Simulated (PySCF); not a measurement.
# C6H8Ge: NMR shieldings, spin-spin couplings, relativistic core levels, part 2 of 2

PySCF 2.14.0. Atoms count from 0. Earlier steps stand in the parts before.

## Step 7: Spin-spin couplings: PBE0/pcJ-1 Ge:dyall-v2z, non-relativistic

Job settings and geometry (Å):

```
{"job": {"kind": "hj", "xc": "PBE0", "basis": {"default": "pcJ-1", "Ge": "dyall-v2z"}, "rel": "nr", "atoms": [0]}, "charge": 0, "multiplicity": 1}
Ge     2.283358     0.243422    -0.447204
C      0.348638     0.457499    -0.395127
C     -0.494796    -0.658691    -0.307532
C     -1.879185    -0.505346    -0.258740
C     -2.441743     0.770182    -0.297927
C     -1.615925     1.889281    -0.386983
C     -0.230786     1.732339    -0.435629
H      2.813046    -0.250542     0.913171
H      2.678545    -0.788513    -1.520411
H      2.926803     1.602965    -0.774848
H     -0.070527    -1.666919    -0.278219
H     -2.522576    -1.386215    -0.191126
H     -3.527103     0.891716    -0.260610
H     -2.052114     2.890818    -0.420052
H      0.405011     2.619495    -0.507778
```

Level: PBE0/pcJ-1 Ge:dyall-v2z indirect spin-spin coupling, non-relativistic, Gaussian nuclei, gas phase.

Log:

```text
non-relativistic SCF
coarse grid: 58272 points
cycle   1  E = -2309.8455291748  dE = -1.198e+01  |g| = 1.839e+00  |ddm| = 3.532e+00
cycle   2  E = -2309.8083818410  dE =  3.715e-02  |g| = 1.351e+00  |ddm| = 8.128e-01
cycle   3  E = -2309.9007147151  dE = -9.233e-02  |g| = 5.211e-01  |ddm| = 5.958e-01
cycle   4  E = -2309.9167529644  dE = -1.604e-02  |g| = 4.131e-02  |ddm| = 1.592e-01
cycle   5  E = -2309.9169449357  dE = -1.920e-04  |g| = 2.117e-02  |ddm| = 4.463e-02
cycle   6  E = -2309.9170542671  dE = -1.093e-04  |g| = 6.620e-03  |ddm| = 2.176e-02
cycle   7  E = -2309.9170661481  dE = -1.188e-05  |g| = 6.387e-04  |ddm| = 6.331e-03
cycle   8  E = -2309.9170662271  dE = -7.897e-08  |g| = 1.105e-04  |ddm| = 6.429e-04
final grid: 123264 points
cycle   9  E = -2309.9171120972  dE = -4.304e-08  |g| = 1.357e-04  |ddm| = 1.557e-03
cycle  10  E = -2309.9171120946  dE =  2.609e-09  |g| = 2.036e-04  |ddm| = 2.687e-04
cycle  11  E = -2309.9171121006  dE = -6.019e-09  |g| = 2.311e-05  |ddm| = 1.400e-04
converged SCF energy = -2309.9171121006
two-component SCF
cycle   1  E = -2309.9171121006  dE = -2.310e+03  |FDS-SDF| = 2.311e-05
cycle   2  E = -2309.9171121006  dE =  9.368e-11  |FDS-SDF| = 2.864e-05
converged, E = -2309.9171121006

Indirect spin-spin couplings
  i        j     bonds      J/Hz   K/1e19 T2/J   anisotropy/Hz
  0  73Ge   1  13C    1      -25.93      245.27       -27.1
  0  73Ge   2  13C    2       -1.99       18.78         1.7
  0  73Ge   3  13C    3       -2.79       26.38        -1.0
  0  73Ge   4  13C    4        0.73       -6.95         1.1
  0  73Ge   5  13C    3       -2.85       26.92        -1.1
  0  73Ge   6  13C    2       -2.14       20.23         2.0
  0  73Ge   7   1H    1      -84.55      201.16       -14.5
  0  73Ge   8   1H    1      -84.56      201.19       -14.5
  0  73Ge   9   1H    1      -84.20      200.33       -14.7
  0  73Ge  10   1H    3       -3.08        7.32         0.4
  0  73Ge  11   1H    4       -0.47        1.12        -0.4
  0  73Ge  12   1H    5       -0.57        1.35        -0.1
  0  73Ge  13   1H    4       -0.41        0.98        -0.4
  0  73Ge  14   1H    3       -3.36        7.98         0.6
```

Run time: 3.3 min. Hardware: 1 thread of Arm Neoverse V1, shared host; peak memory 1.4 GiB.

## Step 8: NMR shieldings: PBE0/pcJ-1 Ge:dyall-v2z, spin-free

The job, as its differences from that of step 7:

```diff
@@ -1,2 +1,2 @@
-{"job": {"kind": "hj", "xc": "PBE0", "basis": {"default": "pcJ-1", "Ge": "dyall-v2z"}, "rel": "nr", "atoms": [0]}, "charge": 0, "multiplicity": 1}
+{"job": {"kind": "hnmr", "xc": "PBE0", "basis": {"default": "pcJ-1", "Ge": "dyall-v2z"}, "rel": "sf"}, "charge": 0, "multiplicity": 1}
 Ge     2.283358     0.243422    -0.447204
```

With the program's defaults for keys left out, this is: PBE0/pcJ-1 Ge:dyall-v2z GIAO NMR shielding, spin-free X2C, Gaussian nuclei, gas phase.

Log:

```text
spin-free SCF
coarse grid: 58272 points
cycle   1  E = -2331.7873945120  dE =  8.508e-01  |g| = 5.029e-01  |ddm| = 3.511e+00
cycle   2  E = -2331.7739641065  dE =  1.343e-02  |g| = 6.469e-01  |ddm| = 7.271e-01
cycle   3  E = -2331.8249193432  dE = -5.096e-02  |g| = 4.634e-02  |ddm| = 3.678e-01
cycle   4  E = -2331.8248296891  dE =  8.965e-05  |g| = 3.648e-02  |ddm| = 4.860e-02
cycle   5  E = -2331.8251278008  dE = -2.981e-04  |g| = 9.590e-03  |ddm| = 3.500e-02
cycle   6  E = -2331.8251518519  dE = -2.405e-05  |g| = 3.335e-03  |ddm| = 1.102e-02
cycle   7  E = -2331.8251540328  dE = -2.181e-06  |g| = 2.616e-04  |ddm| = 2.535e-03
final grid: 123264 points
cycle   8  E = -2331.8253144929  dE = -9.620e-08  |g| = 5.357e-04  |ddm| = 1.566e-03
cycle   9  E = -2331.8253144746  dE =  1.835e-08  |g| = 3.832e-04  |ddm| = 4.914e-04
cycle  10  E = -2331.8253144920  dE = -1.740e-08  |g| = 2.532e-04  |ddm| = 4.982e-04
cycle  11  E = -2331.8253145066  dE = -1.461e-08  |g| = 6.169e-05  |ddm| = 2.388e-04
cycle  12  E = -2331.8253145076  dE = -9.677e-10  |g| = 8.882e-06  |ddm| = 5.479e-05
converged SCF energy = -2331.8253145076
check of the scalar solution
cycle   1  E = -2331.8253145075  dE = -2.332e+03  |FDS-SDF| = 8.882e-06
cycle   2  E = -2331.8253145075  dE = -2.819e-11  |FDS-SDF| = 1.028e-05
converged, E = -2331.8253145075

Field gradients (au) and densities at the nuclei (bohr^-3)
atom        Vxx        Vyy        Vzz        centre      nuclear mean
  0 Ge    -0.0702    -0.0977     0.1679      29253.675      29224.299
  1 C     -0.1048    -0.1715     0.2763        125.877        125.874
  2 C     -0.1195    -0.1690     0.2885        125.877        125.875
  3 C     -0.1159    -0.1771     0.2930        125.875        125.873
  4 C     -0.1204    -0.1809     0.3013        125.875        125.873
  5 C     -0.1155    -0.1771     0.2926        125.875        125.873
  6 C     -0.1251    -0.1691     0.2942        125.880        125.878
  7 H     -0.0664    -0.0679     0.1344          0.408          0.408
  8 H     -0.0660    -0.0687     0.1347          0.408          0.408
  9 H     -0.0657    -0.0692     0.1349          0.409          0.409
 10 H     -0.1335    -0.1595     0.2931          0.475          0.475
 11 H     -0.1372    -0.1592     0.2964          0.474          0.474
 12 H     -0.1376    -0.1590     0.2965          0.475          0.475
 13 H     -0.1372    -0.1592     0.2964          0.474          0.474
 14 H     -0.1344    -0.1588     0.2932          0.475          0.475
without picture change
  0 Ge                           0.1730                     45024.178

Core orbital energies (eV)
atom   shell        mean    spread
  0 Ge 1s       -11005.985   0.000
  0 Ge 2s        -1390.745   0.000
  0 Ge 3s         -176.182   0.000
  0 Ge 4s          -16.740   0.000
  0 Ge 2p        -1214.098   0.006
  0 Ge 3p         -121.658   0.015
  0 Ge 3d          -32.446   0.088

Shielding tensors (ppm)
atom      isotropic    diamagn.    paramagn.     s11        s22        s33       span
  0 Ge     1566.40     2768.16    -1201.76    1452.43    1566.90    1679.88     227.45
  1 C        42.82      252.89     -210.07     -52.88       3.07     178.25     231.12
  2 C        42.26      252.70     -210.44     -74.80      34.18     167.41     242.21
  3 C        49.14      253.72     -204.58     -64.45      38.03     173.83     238.29
  4 C        48.23      254.14     -205.91     -64.27      32.60     176.35     240.62
  5 C        49.01      253.79     -204.79     -64.08      37.61     173.50     237.58
  6 C        41.68      251.81     -210.12     -75.30      36.97     163.38     238.68
  7 H        26.53       28.15       -1.62      20.46      21.91      37.23      16.77
  8 H        26.54       27.98       -1.44      20.01      22.31      37.30      17.28
  9 H        26.79       28.27       -1.48      19.99      22.87      37.50      17.51
 10 H        23.65       32.10       -8.45      19.07      22.65      29.24      10.17
 11 H        23.82       30.28       -6.47      20.33      24.44      26.68       6.35
 12 H        23.83       29.01       -5.18      20.48      24.65      26.37       5.89
 13 H        23.84       29.15       -5.30      20.38      24.44      26.71       6.32
 14 H        23.62       31.11       -7.49      19.09      22.71      29.07       9.98
```

Wall time 1.8 min (1 thread of Arm Neoverse V1, shared host); peak memory 1.6 GiB.

## Step 9: Spin-spin couplings: PBE0/pcJ-1 Ge:dyall-v2z, spin-free

The job, as its differences from that of step 8:

```diff
@@ -1,2 +1,2 @@
-{"job": {"kind": "hnmr", "xc": "PBE0", "basis": {"default": "pcJ-1", "Ge": "dyall-v2z"}, "rel": "sf"}, "charge": 0, "multiplicity": 1}
+{"job": {"kind": "hj", "xc": "PBE0", "basis": {"default": "pcJ-1", "Ge": "dyall-v2z"}, "rel": "sf", "atoms": [0]}, "charge": 0, "multiplicity": 1}
 Ge     2.283358     0.243422    -0.447204
```

With the program's defaults for keys left out, this is: PBE0/pcJ-1 Ge:dyall-v2z indirect spin-spin coupling, X2C without spin-orbit coupling, Gaussian nuclei, gas phase.

Log:

```text
spin-free SCF
coarse grid: 58272 points
cycle   1  E = -2331.7873945120  dE =  8.508e-01  |g| = 5.029e-01  |ddm| = 3.511e+00
cycle   2  E = -2331.7739641065  dE =  1.343e-02  |g| = 6.469e-01  |ddm| = 7.271e-01
cycle   3  E = -2331.8249193432  dE = -5.096e-02  |g| = 4.634e-02  |ddm| = 3.678e-01
cycle   4  E = -2331.8248296891  dE =  8.965e-05  |g| = 3.648e-02  |ddm| = 4.860e-02
cycle   5  E = -2331.8251278008  dE = -2.981e-04  |g| = 9.590e-03  |ddm| = 3.500e-02
cycle   6  E = -2331.8251518519  dE = -2.405e-05  |g| = 3.335e-03  |ddm| = 1.102e-02
cycle   7  E = -2331.8251540328  dE = -2.181e-06  |g| = 2.616e-04  |ddm| = 2.535e-03
final grid: 123264 points
cycle   8  E = -2331.8253144929  dE = -9.620e-08  |g| = 5.357e-04  |ddm| = 1.566e-03
cycle   9  E = -2331.8253144746  dE =  1.835e-08  |g| = 3.832e-04  |ddm| = 4.914e-04
cycle  10  E = -2331.8253144920  dE = -1.740e-08  |g| = 2.532e-04  |ddm| = 4.982e-04
cycle  11  E = -2331.8253145066  dE = -1.461e-08  |g| = 6.169e-05  |ddm| = 2.388e-04
cycle  12  E = -2331.8253145076  dE = -9.677e-10  |g| = 8.882e-06  |ddm| = 5.479e-05
converged SCF energy = -2331.8253145076
two-component SCF
cycle   1  E = -2331.8253145075  dE = -2.332e+03  |FDS-SDF| = 8.882e-06
cycle   2  E = -2331.8253145074  dE =  1.683e-11  |FDS-SDF| = 1.028e-05
converged, E = -2331.8253145074

Indirect spin-spin couplings
  i        j     bonds      J/Hz   K/1e19 T2/J   anisotropy/Hz
  0  73Ge   1  13C    1      -27.38      259.01       -29.2
  0  73Ge   2  13C    2       -2.29       21.62         1.9
  0  73Ge   3  13C    3       -3.11       29.45        -1.2
  0  73Ge   4  13C    4        0.83       -7.83         1.2
  0  73Ge   5  13C    3       -3.18       30.09        -1.3
  0  73Ge   6  13C    2       -2.45       23.21         2.2
  0  73Ge   7   1H    1      -93.90      223.43       -15.1
  0  73Ge   8   1H    1      -93.89      223.40       -15.1
  0  73Ge   9   1H    1      -93.46      222.37       -15.3
  0  73Ge  10   1H    3       -3.46        8.22         0.5
  0  73Ge  11   1H    4       -0.55        1.32        -0.5
  0  73Ge  12   1H    5       -0.65        1.55        -0.1
  0  73Ge  13   1H    4       -0.49        1.16        -0.5
  0  73Ge  14   1H    3       -3.78        8.99         0.7
```

Run time: 3.9 min. Hardware: 1 thread of Arm Neoverse V1, shared host; peak memory 1.5 GiB.

## Step 10: Shieldings side by side

```
                                              run     Ge0    C1    C4    C3    C6    C5    C2     time
      step 3, PBE0/pcJ-1 Ge:dyall-v2z, spin–orbit  1757.5  44.9  49.4  50.3  42.4  50.1  43.0    5 min
step 6, PBE0/pcJ-1 Ge:dyall-v2z, non-relativistic  1565.5  44.3  48.2  49.2  41.3  49.0  41.9     95 s
       step 8, PBE0/pcJ-1 Ge:dyall-v2z, spin-free  1566.4  42.8  48.2  49.1  41.7  49.0  42.3  1.8 min
```

## Step 11: What came out

The summary covers parts 1 to 2.

```
                                                                     quantity                                                                 value
                                                                  point group                                                                    C1
                                         rotational constants (main isotopes)                                                  5.33, 0.94, 0.81 GHz
energy from spin-orbit coupling (step 3, PBE0/pcJ-1 Ge:dyall-v2z, spin–orbit)                                                            -0.0430 Eh
                     shieldings (step 3, PBE0/pcJ-1 Ge:dyall-v2z, spin–orbit)  Ge0 1757.5, C1 44.9, C2 43.0, C3 50.3, C4 49.4, C5 50.1, C6 42.4 ppm
energy from spin-orbit coupling (step 4, PBE0/pcJ-1 Ge:dyall-v2z, spin–orbit)                                                            -0.0430 Eh
       largest reduced coupling (step 4, PBE0/pcJ-1 Ge:dyall-v2z, spin–orbit)                               Ge0–C1: J = -27.2 Hz, K = 257·10¹⁹ T²/J
       Ge0 2p3/2 binding energy (step 5, PBE0/pcJ-1 Ge:dyall-v2z, spin–orbit)                                            1220.4 eV, 2p1/2 1252.2 eV
energy from spin-orbit coupling (step 5, PBE0/pcJ-1 Ge:dyall-v2z, spin–orbit)                                                            -0.0430 Eh
               shieldings (step 6, PBE0/pcJ-1 Ge:dyall-v2z, non-relativistic)  Ge0 1565.5, C1 44.3, C2 41.9, C3 49.2, C4 48.2, C5 49.0, C6 41.3 ppm
 largest reduced coupling (step 7, PBE0/pcJ-1 Ge:dyall-v2z, non-relativistic)                               Ge0–C1: J = -25.9 Hz, K = 245·10¹⁹ T²/J
                      shieldings (step 8, PBE0/pcJ-1 Ge:dyall-v2z, spin-free)  Ge0 1566.4, C1 42.8, C2 42.3, C3 49.1, C4 48.2, C5 49.0, C6 41.7 ppm
        largest reduced coupling (step 9, PBE0/pcJ-1 Ge:dyall-v2z, spin-free)                               Ge0–C1: J = -27.4 Hz, K = 259·10¹⁹ T²/J
```

**Reading.** Relaxing lowered the energy by 0.268 eV in 6 steps; the close pair that moved most is Ge0–H8, from 1.458 to 1.540 Å. Ge0 moves most between the runs, by 192 ppm; the labels say what changes from run to run.
